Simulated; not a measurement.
# MoSe: a scan of the volume, part 2 of 3

Aim, for MoSe: follow the energy without spin against volume.

DFT r2SCAN+U, scalar-relativistic, plane waves, PAW.

## Step 4: V/V0 = 0.92, start: no spin polarisation

input.yaml reads:

```yaml
crystal:
  lattice:
    - [3.8952905039, 0.0, 0.0]
    - [-1.9476452519, 3.3734205315, 0.0]
    - [0.0, 0.0, 6.6322159093]
  atoms:
    - { symbol: Mo, position: [0.0, 0.0, 0.0] }
    - { symbol: Mo, position: [0.0, 0.0, 0.5] }
    - { symbol: Se, position: [0.3333333333, 0.6666666667, 0.25] }
    - { symbol: Se, position: [0.6666666667, 0.3333333333, 0.75] }
basis:
  ecutwfc: 500
kpoints:
  mp_grid: { grid: [12, 12, 6] }
hamiltonian:
  xc: r2scan
  hubbard: { sites: [{ species: Mo, l: d, u_eff: 4.38 }] }
scf:
  occupations: { method: gaussian, width: 0.1 }
output:
  forces: true
  stress: true
  eigenvalues: true
  write_density: true
  write_potential: true
  elf: true
  volumetric_format: npy
```

Run with:

```console
$ dft run input.yaml --threads 1 --pin off --max-ram 2560MiB --backend cpu --events-out ev --progress --plain --runs-dir out
```

The program printed:

```text
Warning: RAYON_NUM_THREADS=1 ignored (pool sized by the plan → 1); use --threads N
Mo: projections on atomic orbitals take those of the free atom [Ar 3d10] 4s2 4p6 4d5 5s1, of charge +0.00 (hamiltonian.pseudopotentials.projection_atoms); the dataset's partial waves leave at most 6.0e-6 of an orbital's norm unspanned inside its sphere
Se: projections on atomic orbitals take those of the free atom [Ar] 3d10 4s2 4p4, of charge +0.00 (hamiltonian.pseudopotentials.projection_atoms); the dataset's partial waves leave at most 2.3e-6 of an orbital's norm unspanned inside its sphere
Engine: dft, x86_64-unknown-linux-gnu
Pseudopotentials: kind: paw
Pseudopotential: Mo, paw, valence charge 14, recommended cutoff 500 eV (meta_gga), Mo.paw
Pseudopotential: Se, paw, valence charge 16, recommended cutoff 500 eV (meta_gga), Se.paw
Functional definition: r2SCAN
  parameter k0 = 0.174
  parameter k1 = 0.065
  parameter a1 = 4.9479
  exchange = r2scan_x(k0 = k0, k1 = k1, a1 = a1)
  correlation = r2scan_c
Crystal: 4 atoms, lattice volume = 87.150 Å³
Basis set: ecut = 500 eV, 2203 PW (Γ), exchange–correlation on 120×120×200 points (64 copies of the dense FFT grid, shifted against one another)
Bands: 36, of which v1, the nominal top of the filled ones, is band 30 counted from 1 (29 counted from 0)
Symmetry: 24 space group operations
Space group: P63/mmc (ITA 194), of the structure as read, at distance tolerance 4.4e-5 Å
k-points: 76 of 864
Non-local potential: Mo, projectors of the file, l = 0: 3, l = 1: 2, l = 2: 2, l = 3: 1
Non-local potential: Se, projectors of the file, l = 0: 2, l = 1: 2, l = 2: 3, l = 3: 1
PAW form: soft (Blöchl's): semilocal exchange-correlation on the pseudo side does not see the compensation charge
PAW frozen core: Mo, regenerated for the run's functional (the file was generated under x = pbe(κ = 0.804, μ = 0.2195149727645171), c = pbe(β = 0.06672455060314922))
PAW frozen core: Se, regenerated for the run's functional (the file was generated under x = pbe(κ = 0.804, μ = 0.2195149727645171), c = pbe(β = 0.06672455060314922))
PAW one-centre angular grid: Mo, 590 points (default); XC on 160 Gauss nodes
PAW one-centre angular grid: Se, 590 points (default); XC on 160 Gauss nodes
Initial density: superposition of atomic densities (chi_scale 0.1, normalization cell, long waves of neutral atoms under a Hubbard term (reshape's long-wave potential 0.00 eV rms, cloud 2.74 Å wide))
Initial wavefunctions: pseudopotential atomic-orbital guess
Functional: x = r2scan, c = r2scan; τ floored in thin density (d = 2e-4 eV/Å³)
iter 1 solved again at ethr=2.47e-3 eV; its pass at ethr=3.10e-3 eV (dr2=1.48e0 eV) is discarded
SCF iter   1: F=—  HF=-20878.661754 eV  |F-HF|=—  |Δ(HF+E_count)|=         —  Δρ=4.26e-2  dr2=1.48e0  dr2_τ=1.05e-1  ethr=2.47e-3  ⟨swp⟩=1.0  Hψ=12224  notcnv=0
preconditioner: auto → Kerker (q_TF=auto, 2.564 Å⁻¹)  [metal: Δε(μ)=0.002 eV  Ē_g=6.532 eV  σ=0.100 eV  W_gap=0.01  n_scr=22 (ndim 8)  ℏωp=19.5 eV  f_vac=0.000  D(μ)=5.20/eV (n_scr^D=42)]
SCF iter   2: F=—  HF=-20879.195249 eV  |F-HF|=—  |Δ(HF+E_count)|=   5.33e-1  Δρ=3.62e-2  dr2=4.75e-1  dr2_τ=4.80e-2  ethr=2.47e-3  ⟨swp⟩=2.0  Hψ=3499  notcnv=0
SCF iter   3: F=—  HF=-20880.640974 eV  |F-HF|=—  |Δ(HF+E_count)|=    1.45e0  Δρ=2.99e-2  dr2=2.38e-1  dr2_τ=1.91e-2  ethr=7.91e-4  ⟨swp⟩=2.1  Hψ=4144  notcnv=0  defer=32
SCF iter   4: F=—  HF=-20881.681940 eV  |F-HF|=—  |Δ(HF+E_count)|=    1.04e0  Δρ=1.92e-2  dr2=1.31e-1  dr2_τ=8.54e-3  ethr=3.96e-4  ⟨swp⟩=2.3  Hψ=5029  notcnv=0  defer=52
SCF iter   5: F=—  HF=-20882.112485 eV  |F-HF|=—  |Δ(HF+E_count)|=   4.31e-1  Δρ=6.15e-3  dr2=3.36e-2  dr2_τ=2.62e-3  ethr=2.19e-4  ⟨swp⟩=2.2  Hψ=5679  notcnv=0  defer=91
SCF iter   6: F=—  HF=-20882.067554 eV  |F-HF|=—  |Δ(HF+E_count)|=   4.49e-2  Δρ=4.76e-3  dr2=1.05e-2  dr2_τ=1.14e-3  ethr=5.61e-5  ⟨swp⟩=2.0  Hψ=5343  notcnv=0  defer=110
SCF iter   7: F=—  HF=-20882.078079 eV  |F-HF|=—  |Δ(HF+E_count)|=   1.05e-2  Δρ=3.10e-3  dr2=4.00e-3  dr2_τ=4.01e-4  ethr=1.76e-5  ⟨swp⟩=2.0  Hψ=5135  notcnv=0  defer=110
SCF iter   8: F=—  HF=-20882.088892 eV  |F-HF|=—  |Δ(HF+E_count)|=   1.08e-2  Δρ=1.13e-3  dr2=4.08e-4  dr2_τ=2.57e-5  ethr=6.67e-6  ⟨swp⟩=2.0  Hψ=3606  notcnv=0  defer=110
SCF iter   9: F=—  HF=-20882.090333 eV  |F-HF|=—  |Δ(HF+E_count)|=   1.44e-3  Δρ=3.15e-4  dr2=6.21e-5  dr2_τ=4.71e-6  ethr=6.81e-7  ⟨swp⟩=2.0  Hψ=4077  notcnv=0  defer=110
SCF iter  10: F=—  HF=-20882.090172 eV  |F-HF|=—  |Δ(HF+E_count)|=   1.61e-4  Δρ=4.50e-4  dr2=8.35e-5  dr2_τ=6.63e-6  ethr=1.04e-7  ⟨swp⟩=2.0  Hψ=4078  notcnv=0  defer=112
SCF iter  11: F=—  HF=-20882.090382 eV  |F-HF|=—  |Δ(HF+E_count)|=   2.11e-4  Δρ=7.83e-5  dr2=4.61e-6  dr2_τ=1.02e-7  ethr=1.04e-7  ⟨swp⟩=2.0  Hψ=4153  notcnv=0  defer=112
SCF iter  12: F=—  HF=-20882.090386 eV  |F-HF|=—  |Δ(HF+E_count)|=   3.67e-6  Δρ=1.22e-5  dr2=1.27e-7  dr2_τ=3.39e-9  ethr=7.69e-9  ⟨swp⟩=2.0  Hψ=4135  notcnv=0  defer=112
SCF iter  13: F=-20882.090386 eV  HF=-20882.090386 eV  |F-HF|=4.81e-9  |Δ(HF+E_count)|=   1.50e-7  Δρ=3.60e-6  dr2=1.42e-8  dr2_τ=8.77e-10  ethr=1.67e-10  ⟨swp⟩=12.3  Hψ=17207  notcnv=0
SCF 1 converged in 13 iterations: F = -20882.090386 eV  dr2 = 1.42e-8
  Residual-converged pass: ⟨swp⟩=1.0  Hψ=3040  notcnv=0  max |occ|·‖R‖ = 7.0e-9 eV (tolerance 1.0e-8 eV)  dr2=1.42e-8  dr2_τ=8.77e-10  dr2_onsite=1.91e-9  max |Δocc| = 3.2e-11
SCF converged after 13 iterations
Free energy (F): -20882.090386 eV
Harris-Foulkes:  -20882.090386 eV  (|F-HF|=4.81e-9)
Internal energy: -20882.088552 eV  (E = F + TS)
E sigma→0 (E₀):  -20882.089469 eV
Entropy (-TS):   -0.001834 eV (-0.459 meV/atom)
Fermi energy:    11.901645 eV
--- Per-component energies (eV) ---
  E_band       = -1048.040988
  E_kinetic    = 1113.562530
  E_local      = -6669.893931  (includes V_loc(G=0)·N_el)
  E_nonlocal   = -897.465582
  E_hartree    = 2984.466718
  E_xc         = -548.381292
  E_vxc        = -712.639803  (∫ρ·V_xc dr)
  E_hubbard    = 4.580575  (on-site DFT+U / exact-exchange correction)
  E_vhub       = -12.969097  (the Hubbard potential's part of the band-sum identity)
  E_paw        = -10287.897265  (= ΣΔE_a)
  E_vpaw       = 120.548060  (= ΣTr[D̂ρ^β])
  E_aug_tail   = -0.000405  (compensation charges beyond the density's cutoff)
  E_vtau       = 41.884264  (kinetic-family band-sum trace: ∫τ·v_τ [+ j·A + Jᵃ·Aᵃ] dr)
  E_ewald      = -6577.087952
  E_core_change = -3.971948  (= ΣΔE_core)
  E_smearing   = -0.001834  (= −TS)
  E_closure    = 0.000000  (closes the sum)
  Σ components = -20882.090386   (vs F -20882.090386, Δ=0.00e0)
--- Forces (eV/Å), atoms counted from 1 ---
  atom   1  Mo     0.00000000    -0.00000000    -0.00000000
  atom   2  Mo     0.00000000     0.00000000     0.00000000
  atom   3  Se    -0.00000000     0.00000000     0.00000000
  atom   4  Se     0.00000000    -0.00000000     0.00000000
  max |Σ_I F_I| component: 2.89e-19 eV/Å
--- Stress (GPa, compression-positive) ---
       -7.114999       0.000000       0.000000
        0.000000      -7.114999       0.000000
        0.000000       0.000000      -5.457327
  P = ⅓ Tr σ = -6.5624 GPa (-65.624 kbar)
--- Band table (eV; the first three rows and the last of 76) ---
  k-point 0: bands = ["-50.6081", "-50.5921", "-36.5581", "-36.5581", "-36.5579", "-36.5579", "-36.5546", "-36.5545", "-36.5476", "-36.5476", "-36.5475", "-36.5475", "-24.4610", "-24.3058", "-23.7408", "-23.7408", "-23.7236", "-23.7236", "-2.4637", "-1.4947", "6.2164", "8.6982", "8.6982", "9.1892", "9.1892", "10.1694", "10.1694", "10.3153", "10.6371", "10.6371", "11.7002", "13.3721", "13.3721", "14.6547", "15.5428", "15.9194"]
  k-point 1: bands = ["-50.6076", "-50.5940", "-36.5581", "-36.5581", "-36.5580", "-36.5580", "-36.5546", "-36.5545", "-36.5476", "-36.5476", "-36.5475", "-36.5475", "-24.4501", "-24.3158", "-23.7396", "-23.7396", "-23.7248", "-23.7248", "-2.4085", "-1.5725", "6.4195", "8.7729", "8.7729", "9.2562", "9.2562", "9.7995", "10.0420", "10.0420", "10.4625", "10.4625", "11.9568", "13.6653", "13.6653", "14.8918", "15.1228", "16.4675"]
  k-point 2: bands = ["-50.6060", "-50.5983", "-36.5581", "-36.5581", "-36.5580", "-36.5580", "-36.5546", "-36.5545", "-36.5476", "-36.5476", "-36.5475", "-36.5475", "-24.4208", "-24.3434", "-23.7366", "-23.7366", "-23.7280", "-23.7280", "-2.2521", "-1.7729", "6.9861", "8.8193", "8.9895", "8.9895", "9.4499", "9.4499", "9.7136", "9.7136", "10.1073", "10.1073", "12.4694", "14.0033", "14.3561", "14.3561", "15.9782", "15.9782"]
  k-point 75: bands = ["-50.6006", "-50.6006", "-36.5584", "-36.5584", "-36.5582", "-36.5582", "-36.5544", "-36.5544", "-36.5470", "-36.5470", "-36.5470", "-36.5470", "-24.3728", "-24.3728", "-23.7613", "-23.7613", "-23.7596", "-23.7596", "-1.2896", "-1.2896", "6.5790", "6.5790", "7.5255", "7.5255", "8.5062", "8.5062", "9.6337", "9.6337", "11.9156", "11.9156", "13.9356", "13.9356", "14.4169", "14.4169", "16.5664", "16.5664"]
Occupation matrices written to <dir>
```

It took 33 s on 1 thread of Intel Xeon Platinum 8488C (Sapphire Rapids), shared host; peak memory 0.89 GiB.

Density in a lattice plane of the grid's cell (edges 3.90 and 6.63 Å, at 0.000 of the third edge), which holds Mo.

Values in e/Å³, 12 rows by 8 columns:
```
3.84 2.35 0.41 0.16 0.13 0.16 0.41 2.35
0.24 0.24 0.21 0.23 0.25 0.23 0.21 0.24
0.10 0.13 0.19 0.28 0.33 0.28 0.19 0.13
0.24 0.24 0.21 0.23 0.25 0.23 0.21 0.24
3.84 2.35 0.41 0.16 0.13 0.16 0.41 2.35
6.20 5.04 0.64 0.13 0.08 0.13 0.64 5.04
3.84 2.35 0.41 0.16 0.13 0.16 0.41 2.35
0.24 0.24 0.21 0.23 0.25 0.23 0.21 0.24
0.10 0.13 0.19 0.28 0.33 0.28 0.19 0.13
0.24 0.24 0.21 0.23 0.25 0.23 0.21 0.24
3.84 2.35 0.41 0.16 0.13 0.16 0.41 2.35
6.20 5.04 0.64 0.13 0.08 0.13 0.64 5.04
```
Columns run along the first of these edges and rows up along the second, over one cell in 8 and 12 even steps from the bottom left corner. Atoms in the plane (fractional): Mo at (0.00, 0.00), Mo at (0.00, 0.50).

ELF in the same plane.

Values, 12 rows by 8 columns:
```
0.64 0.70 0.28 0.20 0.28 0.20 0.28 0.70
0.04 0.11 0.27 0.50 0.58 0.50 0.27 0.11
0.07 0.17 0.45 0.62 0.63 0.62 0.45 0.17
0.04 0.11 0.27 0.50 0.58 0.50 0.27 0.11
0.64 0.70 0.28 0.20 0.28 0.20 0.28 0.70
0.23 0.68 0.28 0.09 0.09 0.09 0.28 0.68
0.64 0.70 0.28 0.20 0.28 0.20 0.28 0.70
0.04 0.11 0.27 0.50 0.58 0.50 0.27 0.11
0.07 0.17 0.45 0.62 0.63 0.62 0.45 0.17
0.04 0.11 0.27 0.50 0.58 0.50 0.27 0.11
0.64 0.70 0.28 0.20 0.28 0.20 0.28 0.70
0.23 0.68 0.28 0.09 0.09 0.09 0.28 0.68
```
Columns run along the first of these edges and rows up along the second, over one cell in 8 and 12 even steps from the bottom left corner. Atoms in the plane (fractional): Mo at (0.00, 0.00), Mo at (0.00, 0.50).

Both are smooth fields of the valence electrons: close to the nuclei they are not physical.

Maxima of ELF outside the ion cores: 0.82 beside Se, off the lines to its neighbours, 0.9 Å from Se.

Read-out: -5220.5224 eV/atom at zero smearing, pressure -6.56 GPa and no gap on the mesh. The log warns that the count of filled bands differs between k-points.

## Step 5: V/V0 = 0.96, start: no spin polarisation

Changes to input.yaml since step 4:

```diff
@@ -2,5 +2,5 @@
   lattice:
-    - [3.8952905039, 0.0, 0.0]
-    - [-1.9476452519, 3.3734205315, 0.0]
-    - [0.0, 0.0, 6.6322159093]
+    - [3.9509450303, 0.0, 0.0]
+    - [-1.9754725151, 3.4216187652, 0.0]
+    - [0.0, 0.0, 6.7269746533]
   atoms:
```

Run with:

```console
$ dft run input.yaml --threads 1 --pin off --max-ram 2560MiB --backend cpu --events-out ev --progress --plain --runs-dir out
```

The program printed, shortened:

```text
[...]
SCF converged after 14 iterations
Free energy (F): -20881.912227 eV
[...]
E sigma→0 (E₀):  -20881.912077 eV
Entropy (-TS):   -0.000300 eV (-0.075 meV/atom)
Fermi energy:    11.202752 eV
[...]
--- Forces (eV/Å), atoms counted from 1 ---
  atom   1  Mo    -0.00000000    -0.00000000     0.00000000
  atom   2  Mo    -0.00000000     0.00000000     0.00000000
  atom   3  Se     0.00000000     0.00000000    -0.00000000
  atom   4  Se    -0.00000000    -0.00000000     0.00000000
[...]
--- Stress (GPa, compression-positive) ---
       -8.712954      -0.000000       0.000000
       -0.000000      -8.712954       0.000000
        0.000000       0.000000      -7.951652
  P = ⅓ Tr σ = -8.4592 GPa (-84.592 kbar)
--- Band table (eV; the first three rows and the last of 76) ---
[...]
Occupation matrices written to <dir>
```

Wall time 35 s (1 thread of Intel Xeon Platinum 8488C (Sapphire Rapids), shared host); peak memory 0.96 GiB.

Density in a lattice plane of the grid's cell (edges 3.95 and 6.73 Å, at 0.000 of the third edge), which holds Mo.

Values in e/Å³, 12 rows by 8 columns:
```
3.73 2.25 0.38 0.14 0.12 0.14 0.38 2.25
0.22 0.22 0.20 0.21 0.23 0.22 0.20 0.22
0.09 0.12 0.18 0.26 0.32 0.26 0.18 0.12
0.22 0.22 0.20 0.21 0.23 0.22 0.20 0.22
3.73 2.25 0.38 0.14 0.12 0.14 0.38 2.25
6.20 4.96 0.59 0.12 0.08 0.12 0.59 4.96
3.73 2.25 0.38 0.14 0.12 0.14 0.38 2.25
0.22 0.22 0.20 0.22 0.23 0.21 0.20 0.22
0.09 0.12 0.18 0.26 0.32 0.26 0.18 0.12
0.22 0.22 0.20 0.22 0.23 0.21 0.20 0.22
3.73 2.25 0.38 0.14 0.12 0.14 0.38 2.25
6.20 4.96 0.59 0.12 0.08 0.12 0.59 4.96
```
Columns run along the first of these edges and rows up along the second, over one cell in 8 and 12 even steps from the bottom left corner. Atoms in the plane (fractional): Mo at (0.00, 0.00), Mo at (0.00, 0.50).

ELF in the same plane.

Ten even steps from ' ' (0.03) to '@' (0.75):
```
##@@@@**::..........::**@@@@
**####==::::--==--::::==####
    ..::--++**##**++--::..  
    ..--++##%%%%%%##++--..  
    ::==**%%%%%%%%%%**==::  
    ..--++##%%%%%%##++--..  
    ..::--++**##**++--::..  
**####==::::--==--::::==####
##@@@@**::..........::**@@@@
::**@@++..          ..++@@**
##@@@@**::..........::**@@@@
**####==::::--==--::::==####
    ..::--++**##**++--::..  
    ..--++##%%%%%%##++--..  
    ::==**%%%%%%%%%%**==::  
    ..--++##%%%%%%##++--..  
    ..::--++**##**++--::..  
**####==::::--==--::::==####
##@@@@**::..........::**@@@@
::**@@++..          ..++@@**
```
Columns run along the first of these edges and rows up along the second, over one cell in 14 and 20 even steps from the bottom left corner. Atoms in the plane (fractional): Mo at (0.00, 0.00), Mo at (0.00, 0.50).

Both are smooth fields of the valence electrons: close to the nuclei they are not physical.

The highest ELF values outside the cores: 0.82 beside Se, off the lines to its neighbours, 0.9 Å from Se.

This run gives -5220.4780 eV/atom at zero smearing, pressure -8.46 GPa and a gap of 0.10 eV on the mesh.

(Part 2 of 3 ends here.)
